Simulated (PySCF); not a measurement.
# C3H6Se: NMR shifts, electronic excitations and K edges in gas and solvents

Aim: compute the NMR shifts, electronic excitations and K edges of C3H6Se (`C1C[Se]C1`), and see what a dielectric continuum does where one was used.

The runs use PySCF 2.14.0, with density-fitted response routines of our own; the level of theory stands in each step. All values are computed, except where a source is named. Atoms are numbered from 0 throughout.

**1. The molecule as given**

10 atoms, charge 0, multiplicity 1; geometry from: GFN2-xTB. The atoms were then displaced at random by about 0.01 Å, so the start is not that level's minimum.

Bonds of the start (Å): C0–C1 1.53, C1–Se2 1.97, Se2–C3 2.02, C3–C0 1.52, C0–H4 1.09, C0–H5 1.11, C1–H6 1.08, C1–H7 1.08, C3–H8 1.06, C3–H9 1.06.

**2. Optimising the geometry at PBE0-D3(BJ)/def2-SVP**

The job: settings as JSON, then the geometry in Å.

```
{"job": {"xc": "PBE0", "basis": "def2-SVP", "d3": "d3bj", "grid": 1, "shake": 0.01, "kind": "geom"}, "charge": 0, "multiplicity": 1}
C      0.019570     0.682900    -0.125420
C     -1.151720    -0.250010     0.206390
Se     0.072140    -1.646430     0.876330
C      1.180750    -0.297520    -0.131760
H      0.130460     1.437140     0.652880
H     -0.131330     1.244780    -1.076100
H     -1.664180    -0.621850    -0.667210
H     -1.840140     0.108970     0.950190
H      1.380700    -0.688790    -1.096240
H      2.054180     0.009890     0.389900
```

Command:

```bash
$ OMP_NUM_THREADS=1 python probes_run.py task.json out
```

The driver reads the jobs from task.json and runs them one after another.

The program printed:

```text
step   0  E = -2518.65482520  max force = 0.032418
step   1  E = -2518.65841587  max force = 0.006640
step   2  E = -2518.65853358  max force = 0.000649
step   3  E = -2518.65853962  max force = 0.000215
optimisation converged
```

Run time: 10 s. Hardware: 1 thread of Intel Xeon 6975P-C, shared host; peak memory 0.44 GiB.

Step by step:

| step | energy from step 0 (eV) | largest force component (eV/Å) |
| --- | --- | --- |
| 0 | 0.0000 | 1.6670 |
| 1 | -0.0977 | 0.3414 |
| 2 | -0.1009 | 0.0334 |
| 3 | -0.1011 | 0.0111 |

Distances of close pairs at the start and the end, largest changes first:

| bond | before (Å) | after (Å) | change (Å) |
| --- | --- | --- | --- |
| C3–H8 | 1.060 | 1.099 | +0.039 |
| Se2–C3 | 2.016 | 1.977 | -0.039 |
| C3–H9 | 1.063 | 1.098 | +0.035 |
| C1–H7 | 1.075 | 1.098 | +0.023 |
| C1–H6 | 1.079 | 1.099 | +0.021 |
| C0–C3 | 1.520 | 1.534 | +0.014 |
| C0–H5 | 1.115 | 1.103 | -0.012 |
| C0–H4 | 1.089 | 1.100 | +0.011 |

The end geometry stands in the next job.

| at the end point | value |
| --- | --- |
| point group (found at 0.08 Å tolerance) | Cs |
| rotational constants (GHz, main isotopes) | 9.754, 4.226, 3.168 |
| dipole moment (D) | 1.72 |

**3. Nuclear shieldings: PBE0/pcSseg-1 in benzene**

The job: settings as JSON, then the geometry in Å.

```
{"job": {"kind": "nmr", "xc": "PBE0", "basis": "pcSseg-1", "solvent": "benzene", "pop": true}, "charge": 0, "multiplicity": 1}
C     -0.072387     0.746964    -0.019205
C     -1.229401    -0.201592     0.319546
Se     0.023283    -1.558336     1.025559
C      1.085677    -0.259021    -0.019011
H      0.063726     1.479008     0.790972
H     -0.195750     1.309268    -0.959887
H     -1.758395    -0.590246    -0.562454
H     -1.961363     0.163796     1.052149
H      1.319603    -0.667465    -1.012484
H      2.014133     0.064848     0.469678
```

Method: GIAO PBE0/pcSseg-1 NMR shielding, non-relativistic, IEF-PCM benzene.

The program printed:

```text
coarse grid: 37704 points
cycle   1  E = -2518.7376720880  dE = -7.016e-01  |g| = 6.706e-01  |ddm| = 2.926e+00
cycle   2  E = -2518.7397723844  dE = -2.100e-03  |g| = 4.202e-01  |ddm| = 3.789e-01
cycle   3  E = -2518.7535824763  dE = -1.381e-02  |g| = 1.440e-01  |ddm| = 3.248e-01
cycle   4  E = -2518.7579584958  dE = -4.376e-03  |g| = 3.379e-02  |ddm| = 1.558e-01
cycle   5  E = -2518.7582689206  dE = -3.104e-04  |g| = 5.193e-03  |ddm| = 3.071e-02
cycle   6  E = -2518.7582749851  dE = -6.064e-06  |g| = 9.538e-04  |ddm| = 5.086e-03
final grid: 78936 points
cycle   7  E = -2518.7582472524  dE =  4.262e-08  |g| = 1.065e-03  |ddm| = 1.958e-03
cycle   8  E = -2518.7582470993  dE =  1.532e-07  |g| = 1.321e-03  |ddm| = 1.911e-03
cycle   9  E = -2518.7582475379  dE = -4.387e-07  |g| = 1.328e-04  |ddm| = 1.095e-03
cycle  10  E = -2518.7582475412  dE = -3.278e-09  |g| = 2.113e-05  |ddm| = 1.018e-04
cycle  11  E = -2518.7582475414  dE = -1.337e-10  |g| = 1.178e-06  |ddm| = 2.124e-05
converged SCF energy = -2518.7582475414

GIAO shielding tensors (ppm)
atom      isotropic    diamagn.    paramagn.     s11        s22        s33       span
  0 C      152.578     245.791     -93.213    117.489    169.586    170.658     53.168
  1 C      157.748     246.545     -88.797    137.716    152.131    183.396     45.681
  2 Se    1486.304    2998.511   -1512.207    754.262   1275.807   2428.843   1674.582
  3 C      157.783     246.183     -88.400    137.715    152.192    183.441     45.726
  4 H       27.797      29.096      -1.299     24.506     26.359     32.526      8.020
  5 H       29.021      28.821       0.199     24.542     25.388     37.132     12.590
  6 H       27.681      28.725      -1.043     23.659     25.940     33.445      9.786
  7 H       28.692      28.537       0.155     24.346     25.928     35.802     11.456
  8 H       27.680      28.756      -1.076     23.650     25.944     33.446      9.796
  9 H       28.700      28.586       0.114     24.354     25.933     35.812     11.457
```

It took 6.8 s on 1 thread of Intel Xeon 6975P-C, shared host; peak memory 0.7 GiB.

Shifts follow as δ = σ(reference) − σ, with reference shieldings (ppm) from runs at the same level and on the same kind of geometry: ¹H TMS 31.25, ¹³C TMS 184.9, ⁷⁷Se Me2Se 1793. The references are single molecules in the same continuum. Atoms listed in one row are averaged.

| atoms | environment | σ (ppm) | δ (ppm) |
| --- | --- | --- | --- |
| C0 | sp3 CH2 in a ring | 152.6 | 32.3 |
| C1, C3 | sp3 CH2 bonded to Se | 157.8 | 27.1 |
| H6, H7, H8, H9 | hydrogen on an sp3 CH2 bonded to Se | 28.19 | 3.07 |
| H4, H5 | hydrogen on an sp3 CH2 in a ring | 28.41 | 2.85 |
| Se2 | selenium bonded to 2 C, in a 4-membered ring | 1486 | 307 |

The run also stored atomic charges by several schemes (e):

| atoms | Mulliken | IAO | Hirshfeld | ESP fit |
| --- | --- | --- | --- | --- |
| C0 | -0.23 | -0.25 | -0.07 | -0.40 |
| C1, C3 | -0.24 | -0.35 | -0.08 | -0.02 |
| Se2 | -0.19 | 0.06 | -0.02 | -0.23 |

Mayer bond orders: C0–C1 0.99, C1–Se2 1.01, Se2–C3 1.01, C3–C0 0.99.

Ring of atoms C0, C1, Se2, C3: NICS(0) -0.6, NICS(1) 0.9, NICS(1)zz 9.6 ppm (means of both faces). The ring holds saturated atoms, so no π current runs round it: these values come from its σ bonds, any local π bonds and neighbouring rings, and say nothing of aromaticity.

**4. NMR shieldings: PBE0/pcSseg-1 in water**

Same as in step 3 but for these lines:

```diff
@@ -1,2 +1,2 @@
-{"job": {"kind": "nmr", "xc": "PBE0", "basis": "pcSseg-1", "solvent": "benzene", "pop": true}, "charge": 0, "multiplicity": 1}
+{"job": {"kind": "nmr", "xc": "PBE0", "basis": "pcSseg-1", "solvent": "water", "pop": false}, "charge": 0, "multiplicity": 1}
 C     -0.072387     0.746964    -0.019205
```

With the program's defaults for keys left out, this is: GIAO PBE0/pcSseg-1 NMR shielding, non-relativistic, IEF-PCM water.

The program printed:

```text
coarse grid: 37704 points
cycle   1  E = -2518.7404360240  dE = -7.042e-01  |g| = 6.702e-01  |ddm| = 2.926e+00
cycle   2  E = -2518.7418535408  dE = -1.418e-03  |g| = 4.231e-01  |ddm| = 3.809e-01
cycle   3  E = -2518.7564657289  dE = -1.461e-02  |g| = 1.400e-01  |ddm| = 3.243e-01
cycle   4  E = -2518.7604807251  dE = -4.015e-03  |g| = 3.071e-02  |ddm| = 1.417e-01
cycle   5  E = -2518.7607259397  dE = -2.452e-04  |g| = 4.885e-03  |ddm| = 2.556e-02
cycle   6  E = -2518.7607312408  dE = -5.301e-06  |g| = 8.853e-04  |ddm| = 5.069e-03
final grid: 78936 points
cycle   7  E = -2518.7607034599  dE =  1.664e-08  |g| = 9.609e-04  |ddm| = 1.755e-03
cycle   8  E = -2518.7607033663  dE =  9.365e-08  |g| = 1.144e-03  |ddm| = 1.566e-03
cycle   9  E = -2518.7607036891  dE = -3.228e-07  |g| = 9.115e-05  |ddm| = 8.688e-04
cycle  10  E = -2518.7607036905  dE = -1.484e-09  |g| = 1.772e-05  |ddm| = 6.929e-05
cycle  11  E = -2518.7607036906  dE = -8.640e-11  |g| = 1.522e-06  |ddm| = 1.776e-05
converged SCF energy = -2518.7607036906

GIAO shielding tensors (ppm)
atom      isotropic    diamagn.    paramagn.     s11        s22        s33       span
  0 C      152.354     245.827     -93.473    116.684    169.537    170.839     54.155
  1 C      157.201     246.609     -89.408    136.356    151.103    184.144     47.788
  2 Se    1529.973    2999.106   -1469.133    829.870   1310.600   2449.448   1619.578
  3 C      157.234     246.242     -89.007    136.354    151.161    184.188     47.834
  4 H       27.742      29.043      -1.301     24.453     26.283     32.489      8.036
  5 H       28.938      28.671       0.268     24.513     25.239     37.063     12.551
  6 H       27.558      28.614      -1.055     23.529     25.763     33.383      9.854
  7 H       28.571      28.434       0.136     24.236     25.758     35.719     11.483
  8 H       27.558      28.646      -1.088     23.521     25.767     33.385      9.864
  9 H       28.578      28.481       0.096     24.243     25.762     35.728     11.485
```

It took 5.8 s on 1 thread of Intel Xeon 6975P-C, shared host; peak memory 0.7 GiB.

Key values: δ C0 33.1, C1 28.3, Se2 293, H6 3.17, H4 2.90 ppm (means over like atoms).

**5. TDDFT and polarisability: B3LYP/def2-SVPD**

Same as in step 4 but for these lines:

```diff
@@ -1,2 +1,2 @@
-{"job": {"kind": "nmr", "xc": "PBE0", "basis": "pcSseg-1", "solvent": "water", "pop": false}, "charge": 0, "multiplicity": 1}
+{"job": {"kind": "uv", "xc": "B3LYP", "basis": "def2-SVPD", "dynamic": true, "nstates": 6, "ntriplets": 0}, "charge": 0, "multiplicity": 1}
 C     -0.072387     0.746964    -0.019205
```

With the program's defaults for keys left out, this is: TDDFT B3LYP/def2-SVPD, vertical, gas phase, core orbitals frozen in the response.

The program printed:

```text
coarse grid: 37704 points
cycle   1  E = -2519.1041978483  dE = -6.310e-01  |g| = 2.747e-01  |ddm| = 4.283e+00
cycle   2  E = -2519.0988680451  dE =  5.330e-03  |g| = 3.088e-01  |ddm| = 8.220e-01
cycle   3  E = -2519.1214743942  dE = -2.261e-02  |g| = 7.183e-02  |ddm| = 4.154e-01
cycle   4  E = -2519.1229714364  dE = -1.497e-03  |g| = 1.819e-02  |ddm| = 1.334e-01
cycle   5  E = -2519.1230636141  dE = -9.218e-05  |g| = 7.001e-03  |ddm| = 3.429e-02
cycle   6  E = -2519.1230728496  dE = -9.235e-06  |g| = 6.167e-04  |ddm| = 9.132e-03
final grid: 78936 points
cycle   7  E = -2519.1230201572  dE =  1.293e-08  |g| = 7.537e-04  |ddm| = 6.444e-03
cycle   8  E = -2519.1230199253  dE =  2.319e-07  |g| = 1.189e-03  |ddm| = 2.655e-03
cycle   9  E = -2519.1230203316  dE = -4.062e-07  |g| = 1.370e-04  |ddm| = 1.559e-03
cycle  10  E = -2519.1230203356  dE = -4.004e-09  |g| = 2.455e-05  |ddm| = 2.129e-04
cycle  11  E = -2519.1230203357  dE = -1.583e-10  |g| = 1.814e-06  |ddm| = 3.190e-05
converged SCF energy = -2519.1230203357

Static polarisability (au): isotropic 63.375, principal 54.818 62.856 72.449

Singlet excitations
state   eV       nm        f      main configurations
  1   3.7645    329.4   0.00005   H->L 0.99
  2   5.1737    239.6   0.01992   H->L+1 0.78, H->L+2 0.21
  3   5.3833    230.3   0.02791   H->L+2 0.78, H->L+1 0.21
  4   5.8461    212.1   0.03994   H->L+3 1.00
  5   6.1378    202.0   0.03850   H-1->L 0.97
  6   6.3969    193.8   0.00000   H->L+4 0.99
```

It took 9 s on 1 thread of Intel Xeon 6975P-C, shared host; peak memory 0.7 GiB.

The orbitals next to the gap, with their largest atomic shares:

| orbital | eV | atoms |
| --- | --- | --- |
| HOMO−3 | -9.73 | C0 30 %, H4 18 %, C1 12 % |
| HOMO−2 | -8.97 | Se2 27 %, C1 25 %, C3 25 % |
| HOMO−1 | -7.92 | Se2 49 %, C0 14 %, C3 14 % |
| HOMO | -5.84 | Se2 74 %, C3 9 %, C1 9 % |
| LUMO | -0.83 | Se2 60 %, C1 13 %, C3 13 % |
| LUMO+1 | 0.26 | Se2 51 %, C3 10 %, C1 10 % |
| LUMO+2 | 0.44 | Se2 41 %, C1 10 %, C3 10 % |

With each of the 6 states as a Gaussian band of 0.4 eV half-width at 1/e, the curve within the window shown has maxima at 209 nm (ε 2,900) L/(mol cm). Beyond the last state computed it falls off for lack of states. The curve at chosen wavelengths:

| nm | ε (L/mol/cm) |
| --- | --- |
| 185 | 239 |
| 193 | 1158 |
| 201 | 2438 |
| 210 | 2926 |
| 218 | 2603 |
| 226 | 2322 |
| 234 | 2073 |
| 243 | 1513 |
| 251 | 903 |
| 259 | 435 |
| 267 | 173 |
| 276 | 51 |
| 284 | 15 |
| 292 | 4 |
| 300 | 2 |
| 309 | 2 |
| 317 | 2 |
| 325 | 2 |
| 333 | 2 |
| 342 | 2 |
| 350 | 1 |
| 358 | 1 |
| 366 | 1 |
| 375 | 1 |
| 383 | 0 |
| 391 | 0 |

Ground-state properties from the same run:

| property | computed |
| --- | --- |
| dipole moment (D) | 1.82 |
| polarisability (Å³) | 9.39 |
| HOMO–LUMO gap (eV) | 5.02 |
| −ε(HOMO) (eV) | 5.84 |
| C6 with itself (au) | 1500 |

(Continued in part 2 of 2.)
